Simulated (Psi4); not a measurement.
# revPBE/def2-TZVPPD (core potential) run of SnTe (SMILES [Sn][Te])

Aim: the vertical electron affinity of SnTe at revPBE/def2-TZVPPD (core potential), from 2 runs. The job is set up through a Python script.

Program for the calculation: Psi4 1.11.

1 further run of the same task is left out (it didn't finish).

## 1. The molecule

SnTe has 2 atoms, charge 0, and is taken as a singlet. As SMILES, `[Sn][Te]`. Geometry: relaxed at PBE0-D4/def2-TZVP.

Bond lengths: Sn1–Te2 2.518 Å.

## 2. Energy and forces at revPBE/def2-TZVPPD (core potential)

run.py reads:

```python
import psi4

psi4.set_memory(2200000000)
psi4.set_num_threads(1)
psi4.core.set_output_file('run.log', False)

geom = psi4.geometry("""
0 1
Sn     0.000000     0.000000     0.009440
Te     0.000000     0.000000     2.527330
symmetry c1
""")

psi4.set_options({
    'reference': 'rks',
    'puream': True,
    'e_convergence': 1e-09,
    'd_convergence': 1e-08,
    'scf_type': 'pk',
    'dft_radial_points': 99,
    'dft_spherical_points': 590,
})

e_tot = psi4.gradient('revpbe/def2-TZVPPD')
print('gradient / Eh bohr^-1')
print(e_tot.np.round(6))
for k, v in sorted(psi4.core.scalar_variables().items()):
    print(f'{k:45s} {v:18.10f}')
```

Command:

```console
python run.py
```

run.log:

```text
[...]
    !!!  WARNING: ECP capability is in beta. Please check occupations closely.  !!!
[...]
  Running in c1 symmetry.
[...]
  Nuclear repulsion =  110.968138891595729
[...]
  Multiplicity = 1
[...]
  Nalpha       = 23
  Nbeta        = 23
[...]
    Number of basis functions: 115
[...]
   @RKS iter   1:  -481.23196370118376   -1.30531e+00   1.32954e-02 DIIS/ADIIS
[...]
   @RKS iter  15:  -482.48201057899462   -7.95808e-12   9.59994e-10 DIIS
[...]
    Orbital Energies [Eh]
    ---------------------
    Doubly Occupied:
       1A     -6.024426     2A     -4.911090     3A     -4.196039
       4A     -4.196039     5A     -4.195987     6A     -3.293365
       7A     -3.293365     8A     -3.285217     9A     -1.478220
      10A     -1.476738    11A     -1.476738    12A     -1.476420
      13A     -1.476419    14A     -0.954582    15A     -0.954581
      16A     -0.949497    17A     -0.948317    18A     -0.948317
      19A     -0.552655    20A     -0.390423    21A     -0.220514
      22A     -0.212258    23A     -0.212258
[...]
  @RKS Final Energy:  -482.48201057899462
   => Energetics <=
    Nuclear Repulsion Energy =            110.9681388915957285
    One-Electron Energy =               -1065.4437077611401037
    Two-Electron Energy =                 510.9003229770107737
    DFT Exchange-Correlation Energy =     -38.9067646864609458
    Empirical Dispersion Energy =           0.0000000000000000
    VV10 Nonlocal Energy =                  0.0000000000000000
    Total Energy =                       -482.4820105789946183
[...]
 Multipole Moments:
 ------------------------------------------------------------------------------------
     Multipole            Electronic (a.u.)      Nuclear  (a.u.)        Total (a.u.)
 ------------------------------------------------------------------------------------
 L = 1.  Multiply by 2.5417464519 to convert [e a0] to [Debye]
 Dipole X            :         -0.0000001            0.0000000           -0.0000001
 Dipole Y            :         -0.0000001            0.0000000           -0.0000001
 Dipole Z            :         -1.2432913            0.3755312           -0.8677601
 Magnitude           :                                                    0.8677601
[...]
  -Total Gradient:
     Atom            X                  Y                   Z
    ------   -----------------  -----------------  -----------------
       1       -0.000000000212    -0.000000000129     0.012514900660
       2        0.000000000212     0.000000000129    -0.012509008036
[...]
```

The script printed:

```text
gradient / Eh bohr^-1
[[-0.       -0.        0.012515]
 [ 0.        0.       -0.012509]]
CURRENT ENERGY                                   -482.4820105790
CURRENT REFERENCE ENERGY                         -482.4820105790
DD SOLVATION ENERGY                                 0.0000000000
DFT FUNCTIONAL TOTAL ENERGY                      -482.4820105790
DFT TOTAL ENERGY                                 -482.4820105790
DFT VV10 ENERGY                                     0.0000000000
DFT XC ENERGY                                     -38.9067646865
GRID ELECTRONS ALPHA                               23.0000002580
GRID ELECTRONS BETA                                23.0000002580
GRID ELECTRONS TOTAL                               46.0000005161
NUCLEAR REPULSION ENERGY                          110.9681388916
ONE-ELECTRON ENERGY                             -1065.4437077611
PCM POLARIZATION ENERGY                             0.0000000000
PE ENERGY                                           0.0000000000
SCF ITERATION ENERGY                             -482.4820105790
SCF ITERATIONS                                     15.0000000000
SCF TOTAL ENERGY                                 -482.4820105790
TWO-ELECTRON ENERGY                               510.9003229770
XC GRID RADIAL POINTS                              99.0000000000
XC GRID SPHERICAL POINTS                          590.0000000000
XC GRID TOTAL POINTS                           112675.0000000000
```

Run time: 50 s. Hardware: 1 thread of AMD EPYC 7R43 (Zen 3), shared host; peak memory 0.69 GiB.

## 3. The doublet anion: the energy at U-revPBE/def2-TZVPPD (core potential)

snte.xyz reads:

```xyz
2
SnTe
Sn     0.000000     0.000000     0.009440
Te     0.000000     0.000000     2.527330
```

calc.py reads:

```python
import psi4

psi4.set_memory('2200 MB')
psi4.set_num_threads(1)
psi4.core.set_output_file('snte.out', False)

with open('snte.xyz') as f:
    atoms = ''.join(f.readlines()[2:])
m = psi4.geometry('-1 2\n' + atoms + 'symmetry c1\nno_reorient\nno_com')

options = {'basis': 'def2-TZVPPD', 'reference': 'uks', 'puream': True, 'e_convergence': 1e-09, 'd_convergence': 1e-08, 'scf_type': 'pk', 'dft_radial_points': 99, 'dft_spherical_points': 590, 'maxiter': 100}
psi4.set_options(options)

e_tot = psi4.energy('revpbe')
print(f'revpbe energy: {e_tot:.10f} Eh')
for k, v in sorted(psi4.core.scalar_variables().items()):
    print(f'{k:45s} {v:18.10f}')
```

Command:

```console
python calc.py
```

snte.out:

```text
[...]
    !!!  WARNING: ECP capability is in beta. Please check occupations closely.  !!!
[...]
  Running in c1 symmetry.
[...]
  Nuclear repulsion =  110.968138891595729
[...]
  Multiplicity = 2
[...]
  Nalpha       = 24
  Nbeta        = 23
[...]
    Number of basis functions: 115
[...]
   @UKS iter   1:  -481.00994710697404   -1.30630e+00   1.45640e-02 DIIS/ADIIS
[...]
   @UKS iter  16:  -482.51305090914616   -7.90124e-12   9.12612e-09 DIIS
[...]
   @S^2 Observed:                7.544153580E-01
[...]
    Orbital Energies [Eh]
    ---------------------
    Alpha Occupied:
       1A     -5.831414     2A     -4.701715     3A     -4.004297
       4A     -4.004281     5A     -4.000456     6A     -3.086143
       7A     -3.078964     8A     -3.078600     9A     -1.287072
      10A     -1.285954    11A     -1.282930    12A     -1.282533
      13A     -1.281862    14A     -0.746707    15A     -0.743711
      16A     -0.743645    17A     -0.740076    18A     -0.737878
      19A     -0.364375    20A     -0.200171    21A     -0.037741
      22A     -0.034053    23A     -0.031656    24A      0.052969
    Alpha Virtual:
      25A      0.057467    26A      0.108404    27A      0.117026
[...]
  @UKS Final Energy:  -482.51305090914616
   => Energetics <=
    Nuclear Repulsion Energy =            110.9681388915957285
    One-Electron Energy =               -1074.5529165401158025
    Two-Electron Energy =                 520.1718208062015947
    DFT Exchange-Correlation Energy =     -39.1000940668276442
    Empirical Dispersion Energy =           0.0000000000000000
    VV10 Nonlocal Energy =                  0.0000000000000000
    Total Energy =                       -482.5130509091461590
[...]
 Multipole Moments:
 ------------------------------------------------------------------------------------
     Multipole            Electronic (a.u.)      Nuclear  (a.u.)        Total (a.u.)
 ------------------------------------------------------------------------------------
 L = 1.  Multiply by 2.5417464519 to convert [e a0] to [Debye]
 Dipole X            :          0.0000012            0.0000000            0.0000012
 Dipole Y            :         -0.0000012            0.0000000           -0.0000012
 Dipole Z            :       -117.5783468          115.0155350           -2.5628117
 Magnitude           :                                                    2.5628117
[...]
```

Standard output:

```text
revpbe energy: -482.5130509091 Eh
CURRENT ENERGY                                   -482.5130509091
CURRENT REFERENCE ENERGY                         -482.5130509091
DD SOLVATION ENERGY                                 0.0000000000
DFT FUNCTIONAL TOTAL ENERGY                      -482.5130509091
DFT TOTAL ENERGY                                 -482.5130509091
DFT VV10 ENERGY                                     0.0000000000
DFT XC ENERGY                                     -39.1000940668
GRID ELECTRONS ALPHA                               24.0000002652
GRID ELECTRONS BETA                                23.0000002563
GRID ELECTRONS TOTAL                               47.0000005215
NUCLEAR REPULSION ENERGY                          110.9681388916
ONE-ELECTRON ENERGY                             -1074.5529165401
PCM POLARIZATION ENERGY                             0.0000000000
PE ENERGY                                           0.0000000000
SCF ITERATION ENERGY                             -482.5130509091
SCF ITERATIONS                                     16.0000000000
SCF TOTAL ENERGY                                 -482.5130509091
TWO-ELECTRON ENERGY                               520.1718208062
XC GRID RADIAL POINTS                              99.0000000000
XC GRID SPHERICAL POINTS                          590.0000000000
XC GRID TOTAL POINTS                           112675.0000000000
```

Run time: 25 s. Hardware: 1 thread of AMD EPYC 7R43 (Zen 3), shared host; peak memory 0.68 GiB.

## 4. Summary of results

Level: revPBE/def2-TZVPPD (core potential).

| quantity | value |
| --- | --- |
| singlet SnTe: total energy | -482.48201 Eh |
| singlet SnTe: dipole moment | 2.21 D |
| singlet SnTe: HOMO energy | -5.78 eV |
| singlet SnTe: LUMO energy | -3.18 eV |
| singlet SnTe: HOMO–LUMO gap | 2.60 eV |
| singlet SnTe: largest force on an atom | 0.644 eV/Å |
| doublet anion: total energy | -482.51305 Eh |
| doublet anion: HOMO energy (highest over α and β) | 1.44 eV |
| doublet anion: LUMO energy (lowest over α and β) | 1.56 eV |
| doublet anion: ⟨S²⟩ | 0.754 |
| vertical electron affinity (to the doublet anion) | 0.845 eV |

What this shows: At fixed nuclei the extra electron is bound by 0.84 eV (19.5 kcal/mol). The largest force (singlet SnTe) is 0.64 eV/Å: the shape isn't a stationary point for this species at this level. The HOMO (doublet anion) lies at positive energy, 1.44 eV, as semi-local functionals often give for anions; only total energies tell whether the electron is bound.
